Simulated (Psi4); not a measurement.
# CCSD/def2-SVPD (core potential) run of SnH3OF (SMILES [OH][SnH2][F]), part 2 of 2

Psi4 1.11. The steps go on from the part before.

### 3 The distorted shape

Input file fh3osn.inp:

```
memory 2.2 GB

molecule mol {
  0 1
  O     -1.186559    -0.685642    -1.711567
  Sn     0.530141    -0.096742    -1.002867
  F      1.636941    -1.667742    -0.984467
  H     -1.140759    -1.038342    -2.603267
  H      1.323941     0.964458    -2.068667
  H      0.017500     0.696700     1.891900
  symmetry c1
  no_reorient
  no_com
}

set puream true
set e_convergence 1e-09
set d_convergence 1e-08
set scf_type pk
set num_frozen_docc 6

e_tot, wfn = energy("ccsd/def2-SVPD", return_wfn=True)
```

Started as:

```sh
psi4 -n 1 fh3osn.inp fh3osn.out
```

fh3osn.out:

```text
Psi4 1.11 release

   => Loading Basis Set <=

    Name: DEF2-SVPD
    Role: ORBITAL
    Keyword: BASIS

    !!!  WARNING: ECP capability is in beta. Please check occupations closely.  !!!

         ---------------------------------------------------------
                                   SCF
                              RHF Reference
                        1 Threads,   2098 MiB Core
         ---------------------------------------------------------

  ==> Geometry <==

    Molecular point group: c1
    Full point group: C1

    Geometry (in Angstrom), charge = 0, multiplicity = 1:

       Center              X                  Y                   Z               Mass
    ------------   -----------------  -----------------  -----------------  -----------------
         O           -1.186559000000    -0.685642000000    -1.711567000000    15.994914619570
         SN           0.530141000000    -0.096742000000    -1.002867000000   119.902201630000
         F            1.636941000000    -1.667742000000    -0.984467000000    18.998403162730
         H           -1.140759000000    -1.038342000000    -2.603267000000     1.007825032230
         H            1.323941000000     0.964458000000    -2.068667000000     1.007825032230
         H            0.017500000000     0.696700000000     1.891900000000     1.007825032230

  Running in c1 symmetry.

  Rotational constants: A =      0.14834  B =      0.05728  C =      0.04934 [cm^-1]
  Rotational constants: A =   4447.19837  B =   1717.30867  C =   1479.03350 [MHz]
  Nuclear repulsion =  141.578661615840048

  Charge       = 0
  Multiplicity = 1
  Electrons    = 42
  Nalpha       = 21
  Nbeta        = 21

  ==> Algorithm <==

  SCF Algorithm Type is PK.
  DIIS enabled.
  MOM disabled.
  Fractional occupation disabled.
  Guess Type is SAD.
  Energy threshold   = 1.00e-09
  Density threshold  = 1.00e-08
  Integral threshold = 1.00e-12

  ==> Primary Basis <==

  Basis Set: DEF2-SVPD
    Blend: DEF2-SVPD
    Number of shells: 42
    Number of basis functions: 102
    Number of Cartesian functions: 109
    Spherical Harmonics?: true
    Max angular momentum: 2

  Core potential: DEF2-SVPD
    Number of shells: 4
    Number of ECP primitives: 18
    Number of ECP core electrons: 28
    Max angular momentum: 3

  ==> Integral Setup <==

  Using in-core PK algorithm.
   Calculation information:
      Number of atoms:                   6
      Number of AO shells:              42
      Number of primitives:             73
      Number of atomic orbitals:       109
      Number of basis functions:       102

      Integral cutoff                 1.00e-12
      Number of threads:                 1

  Performing in-core PK
  Using 27599262 doubles for integral storage.
  We computed 389943 shell quartets total.
  Whereas there are 408156 unique shell quartets.

  ==> DiskJK: Disk-Based J/K Matrices <==

    J tasked:                  Yes
    K tasked:                  Yes
    wK tasked:                  No
    Memory [MiB]:             1573
    Schwarz Cutoff:          1E-12

  Minimum eigenvalue in the overlap matrix is 6.7969000469E-04.
  Reciprocal condition number of the overlap matrix is 1.0585426620E-04.
    Using symmetric orthogonalization.

  ==> Pre-Iterations <==

  SCF Guess: Superposition of Atomic Densities via on-the-fly atomic UHF (no occupation information).

   -------------------------
    Irrep   Nso     Nmo
   -------------------------
     A        102     102
   -------------------------
    Total     102     102
   -------------------------

  ==> Iterations <==

                        Total Energy        Delta E     RMS |[F,P]|

   @RHF iter SAD:  -386.94424317603693   -3.86944e+02   0.00000e+00
   @RHF iter   1:  -388.87013488479511   -1.92589e+00   7.11768e-03 ADIIS/DIIS
   @RHF iter   2:  -389.02368931931329   -1.53554e-01   5.49249e-03 ADIIS/DIIS
   @RHF iter   3:  -389.14564471126323   -1.21955e-01   5.23832e-04 ADIIS/DIIS
   @RHF iter   4:  -389.14783968833171   -2.19498e-03   2.03353e-04 ADIIS/DIIS
   @RHF iter   5:  -389.14827469332585   -4.35005e-04   4.71101e-05 DIIS
   @RHF iter   6:  -389.14831382780613   -3.91345e-05   2.33807e-05 DIIS
   @RHF iter   7:  -389.14831921663784   -5.38883e-06   8.12162e-06 DIIS
   @RHF iter   8:  -389.14832008359718   -8.66959e-07   1.84840e-06 DIIS
   @RHF iter   9:  -389.14832014461138   -6.10142e-08   3.68929e-07 DIIS
   @RHF iter  10:  -389.14832014723640   -2.62503e-09   9.02329e-08 DIIS
   @RHF iter  11:  -389.14832014738988   -1.53477e-10   2.44879e-08 DIIS
   @RHF iter  12:  -389.14832014740011   -1.02318e-11   5.90549e-09 DIIS
  Energy and wave function converged.

  ==> Post-Iterations <==

    Orbital Energies [Eh]
    ---------------------

    Doubly Occupied:

       1A    -26.263452     2A    -20.581871     3A     -5.953098
       4A     -4.144225     5A     -4.143427     6A     -4.141643
       7A     -1.529048     8A     -1.428806     9A     -1.409346
      10A     -1.406370    11A     -1.405809    12A     -1.392744
      13A     -1.293356    14A     -0.729051    15A     -0.666880
      16A     -0.627076    17A     -0.624606    18A     -0.583475
      19A     -0.528852    20A     -0.508546    21A     -0.347873

    Virtual:

      22A     -0.045516    23A      0.063127    24A      0.072235
      25A      0.082724    26A      0.125790    27A      0.145669
      28A      0.151674    29A      0.156953    30A      0.182814
      31A      0.194936    32A      0.224190    33A      0.232011
      34A      0.243477    35A      0.252634    36A      0.267125
      37A      0.285516    38A      0.298753    39A      0.315762
      40A      0.322643    41A      0.331462    42A      0.346949
      43A      0.401382    44A      0.407314    45A      0.414507
      46A      0.425615    47A      0.441898    48A      0.473560
      49A      0.494616    50A      0.501348    51A      0.538711
      52A      0.559208    53A      0.582398    54A      0.597782
      55A      0.612086    56A      0.669101    57A      0.705986
      58A      0.720715    59A      0.747416    60A      0.773408
      61A      0.803782    62A      0.833998    63A      0.847225
      64A      0.900647    65A      0.931692    66A      0.962020
      67A      0.997611    68A      1.024332    69A      1.039825
      70A      1.125446    71A      1.269315    72A      1.468967
      73A      1.612590    74A      1.727042    75A      1.771211
      76A      1.886888    77A      1.900270    78A      1.907123
      79A      1.921814    80A      1.932391    81A      1.963773
      82A      1.979709    83A      2.021022    84A      2.145888
      85A      2.184429    86A      2.207894    87A      2.295724
      88A      2.612801    89A      3.207077    90A      3.226048
      91A      3.388179    92A      3.393508    93A      3.749073
      94A      3.753309    95A      3.780788    96A      3.790224
      97A      3.807886    98A      4.254884    99A     15.550423
     100A     16.232268   101A     16.502542   102A     52.843774

    Final Occupation by Irrep:
              A
    DOCC [    21 ]
    NA   [    21 ]
    NB   [    21 ]

  @RHF Final Energy:  -389.14832014740011

   => Energetics <=

    Nuclear Repulsion Energy =            141.5786616158400477
    One-Electron Energy =                -902.0348555176844911
    Two-Electron Energy =                 371.3078737544443584
    Total Energy =                       -389.1483201474001135

Computation Completed

Properties will be evaluated at   0.000000,   0.000000,   0.000000 [a0]

Properties computed using the SCF density matrix

 Multipole Moments:

 ------------------------------------------------------------------------------------
     Multipole            Electronic (a.u.)      Nuclear  (a.u.)        Total (a.u.)
 ------------------------------------------------------------------------------------

 L = 1.  Multiply by 2.5417464519 to convert [e a0] to [Debye]
 Dipole X            :        -32.1762272           32.3214618            0.1452346
 Dipole Y            :         42.3847008          -41.5745833            0.8101176
 Dipole Z            :         88.5482548          -89.5651703           -1.0169156
 Magnitude           :                                                    1.3082434

 ------------------------------------------------------------------------------------

	total time  =          3 seconds =       0.05 minutes
 MINTS: Wrapper to libmints.

   Calculation information:
      Number of threads:                 1
      Number of atoms:                   6
      Number of AO shells:              42
      Number of SO shells:              42
      Number of primitives:             73
      Number of atomic orbitals:       109
      Number of basis functions:       102

      Number of irreps:                  1
      Integral cutoff                 1.00e-12
      Number of functions per irrep: [ 102 ]

 OEINTS: Overlap, kinetic, potential, dipole, and quadrupole integrals
         stored in file 35.

      Computing two-electron integrals...done
      Computed 12963436 non-zero two-electron integrals.
        Stored in file 33.

	Wfn Parameters:
	--------------------
	Wavefunction         = CCSD
	Number of irreps     = 1
	Number of MOs        = 102
	Number of active MOs = 96
	AO-Basis             = NONE
	Semicanonical        = false
	Reference            = RHF
	Print Level          = 1

	IRREP	# MOs	# FZDC	# DOCC	# SOCC	# VIRT	# FZVR
	-----	-----	------	------	------	------	------
	 A	   102	    6	    15	    0	    81	    0
	Transforming integrals...
	IWL integrals will be deleted.
	(OO|OO)...
	Presorting SO-basis two-electron integrals.
	Sorting File: SO Ints (nn|nn) nbuckets = 1
	Constructing frozen core operators
	Starting first half-transformation.
	Sorting half-transformed integrals.
	First half integral transformation complete.
	Starting second half-transformation.
	Two-electron integral transformation complete.
	(OO|OV)...
	Starting second half-transformation.
	Two-electron integral transformation complete.
	(OO|VV)...
	Starting second half-transformation.
	Two-electron integral transformation complete.
	(OV|OO)...
	Starting first half-transformation.
	Sorting half-transformed integrals.
	First half integral transformation complete.
	Starting second half-transformation.
	Two-electron integral transformation complete.
	(OV|OV)...
	Starting second half-transformation.
	Two-electron integral transformation complete.
	(OV|VV)...
	Starting second half-transformation.
	Two-electron integral transformation complete.
	(VV|OO)...
	Starting first half-transformation.
	Sorting half-transformed integrals.
	First half integral transformation complete.
	Starting second half-transformation.
	Two-electron integral transformation complete.
	(VV|OV)...
	Starting second half-transformation.
	Two-electron integral transformation complete.
	(VV|VV)...
	Starting second half-transformation.
	Two-electron integral transformation complete.
	Frozen core energy     =   -344.80498576190161

	Size of irrep 0 of <ab|cd> integrals:     43.047 (MW) /    344.374 (MB)
	Total:                                    43.047 (MW) /    344.374 (MB)

	Size of irrep 0 of <ia|bc> integrals:      7.972 (MW) /     63.773 (MB)
	Total:                                     7.972 (MW) /     63.773 (MB)

	Size of irrep 0 of tijab amplitudes:       1.476 (MW) /     11.810 (MB)
	Total:                                     1.476 (MW) /     11.810 (MB)

	Nuclear Rep. energy          =    141.57866161584005
	SCF energy                   =   -389.14832014740011
	One-electron energy          =   -342.88031595368960
	Two-electron energy          =    156.95831995235065
	Reference energy             =   -389.14832014740051

	total time  =         10 seconds =       0.17 minutes
            **************************
            *                        *
            *        CCENERGY        *
            *                        *
            **************************

    Nuclear Rep. energy (wfn)     =  141.578661615840048
    SCF energy          (wfn)     = -389.148320147400113
    Reference energy    (file100) = -389.148320147400511

    Input parameters:
    -----------------
    Wave function   =     CCSD
    Reference wfn   =     RHF
    Brueckner       =     No
    Memory (Mbytes) =     2200.0
    Maxiter         =     50
    R_Convergence   =     1.0e-07
    E_Convergence   =     1.0e-09
    Restart         =     Yes
    DIIS            =     Yes
    AO Basis        =     NONE
    ABCD            =     NEW
    Cache Level     =     2
    Cache Type      =     LOW
    Print Level     =     1
    Num. of threads =     1
    # Amps to Print =     10
    Print MP2 Amps? =     No
    Analyze T2 Amps =     No
    Print Pair Ener =     No
    Local CC        =     No
    SCS-MP2         =     False
    SCSN-MP2        =     False
    SCS-CCSD        =     False

MP2 correlation energy -0.5460060265898901
                Solving CC Amplitude Equations
                ------------------------------
  Iter             Energy              RMS        T1Diag      D1Diag    New D1Diag    D2Diag
  ----     ---------------------    ---------   ----------  ----------  ----------   --------
     0        -0.546006026589890    0.000e+00    0.000000    0.000000    0.000000    0.212999
     1        -0.549422388192667    1.257e-01    0.013573    0.039620    0.039620    0.294348
     2        -0.572665612399378    6.730e-02    0.014299    0.051998    0.051998    0.347123
     3        -0.583088397751922    3.887e-02    0.019701    0.076279    0.076279    0.407736
     4        -0.582021138160851    1.159e-02    0.020483    0.082135    0.082135    0.416912
     5        -0.581651568537545    5.275e-03    0.020758    0.085221    0.085221    0.421167
     6        -0.581916382319594    2.229e-03    0.020974    0.086891    0.086891    0.423284
     7        -0.581937276898178    8.304e-04    0.021021    0.087305    0.087305    0.423496
     8        -0.581904135721373    3.418e-04    0.021016    0.087295    0.087295    0.423340
     9        -0.581921711934871    1.627e-04    0.021023    0.087332    0.087332    0.423381
    10        -0.581920817495065    7.991e-05    0.021024    0.087328    0.087328    0.423389
    11        -0.581918584611212    2.772e-05    0.021024    0.087322    0.087322    0.423386
    12        -0.581918239789341    1.235e-05    0.021023    0.087319    0.087319    0.423384
    13        -0.581917513198223    5.257e-06    0.021023    0.087317    0.087317    0.423382
    14        -0.581917386292844    1.925e-06    0.021023    0.087316    0.087316    0.423381
    15        -0.581917437272989    8.687e-07    0.021023    0.087317    0.087317    0.423381
    16        -0.581917452238814    4.672e-07    0.021023    0.087316    0.087316    0.423381
    17        -0.581917465945294    1.868e-07    0.021023    0.087316    0.087316    0.423381
    18        -0.581917472702259    8.722e-08    0.021023    0.087317    0.087317    0.423381
    19        -0.581917472880492    4.086e-08    0.021023    0.087316    0.087316    0.423381
    20        -0.581917471929376    2.148e-08    0.021023    0.087316    0.087316    0.423381

    Iterations converged.

    Largest TIA Amplitudes:
             14   0         0.0588532621
             14  27        -0.0220552945
             14  11         0.0204513957
             14   3         0.0192496745
             10   0        -0.0167645329
             12   2        -0.0166303616
             14  28         0.0159674391
              7   0        -0.0154621687
             14  17         0.0148704901
             14  47        -0.0142891117

    Largest TIjAb Amplitudes:
     14  14   0   0        -0.3753206229
     14  14   0  11         0.0396150615
     14  14  11   0         0.0396150615
     14  14   0   4         0.0334641772
     14  14   4   0         0.0334641772
     14  14   0   7         0.0327604721
     14  14   7   0         0.0327604721
     14  14   0  15         0.0304586507
     14  14  15   0         0.0304586507
     14  14   0  34         0.0301549030

    SCF energy       (wfn)                    = -389.148320147400113
    Reference energy (file100)                = -389.148320147400511

    Opposite-spin MP2 correlation energy      =   -0.406602623413130
    Same-spin MP2 correlation energy          =   -0.139403403176760
    Singles MP2 correlation energy            =   -0.000000000000000
    MP2 correlation energy                    =   -0.546006026589890
      * MP2 total energy                      = -389.694326173990419

    Opposite-spin CCSD correlation energy     =   -0.458665067154968
    Same-spin CCSD correlation energy         =   -0.123252404774407
    Singles CCSD correlation energy           =    0.000000000000000
    CCSD correlation energy                   =   -0.581917471929376
      * CCSD total energy                     = -389.730237619329898

    Psi4 run time: 0:00:54.00
```

It took 55 s on 1 thread of AMD EPYC 7R43 (Zen 3), shared host; peak memory 0.85 GiB.

### 4 Summary of results

This closing draws on all 2 parts.

Level: CCSD/def2-SVPD (core potential), 6 core orbitals frozen.

| quantity | value |
| --- | --- |
| first shape: total energy | -389.83963 Eh |
| first shape: HOMO energy (Hartree–Fock orbitals) | -12.84 eV |
| first shape: LUMO energy (Hartree–Fock orbitals) | 1.82 eV |
| first shape: HOMO–LUMO gap (Hartree–Fock orbitals) | 14.65 eV |
| first shape: correlation energy (6 core orbitals frozen) | -548.5 mEh |
| first shape: T1 diagnostic | 0.014 |
| distorted shape: total energy | -389.73024 Eh |
| distorted shape: HOMO energy (Hartree–Fock orbitals) | -9.47 eV |
| distorted shape: LUMO energy (Hartree–Fock orbitals) | -1.24 eV |
| distorted shape: HOMO–LUMO gap (Hartree–Fock orbitals) | 8.23 eV |
| distorted shape: correlation energy (6 core orbitals frozen) | -581.9 mEh |
| distorted shape: T1 diagnostic | 0.021 |
| energy change with the Sn2–H6 bond stretched from 1.692 to 3.045 Å | 2.977 eV |

What this shows: One bond (distorted shape) is far stretched, which a spin-restricted single reference describes badly; a broken-symmetry solution may lie lower. With the Sn2–H6 bond stretched from 1.692 to 3.045 Å the energy rises by 2.98 eV (69 kcal/mol). The first shape isn't relaxed at this level, so the change isn't measured from a minimum. A restricted reference can't describe the breaking bond well at this length. The T1 diagnostic (distorted shape) of 0.021 is above the customary mark for such species, so a single reference may not serve.
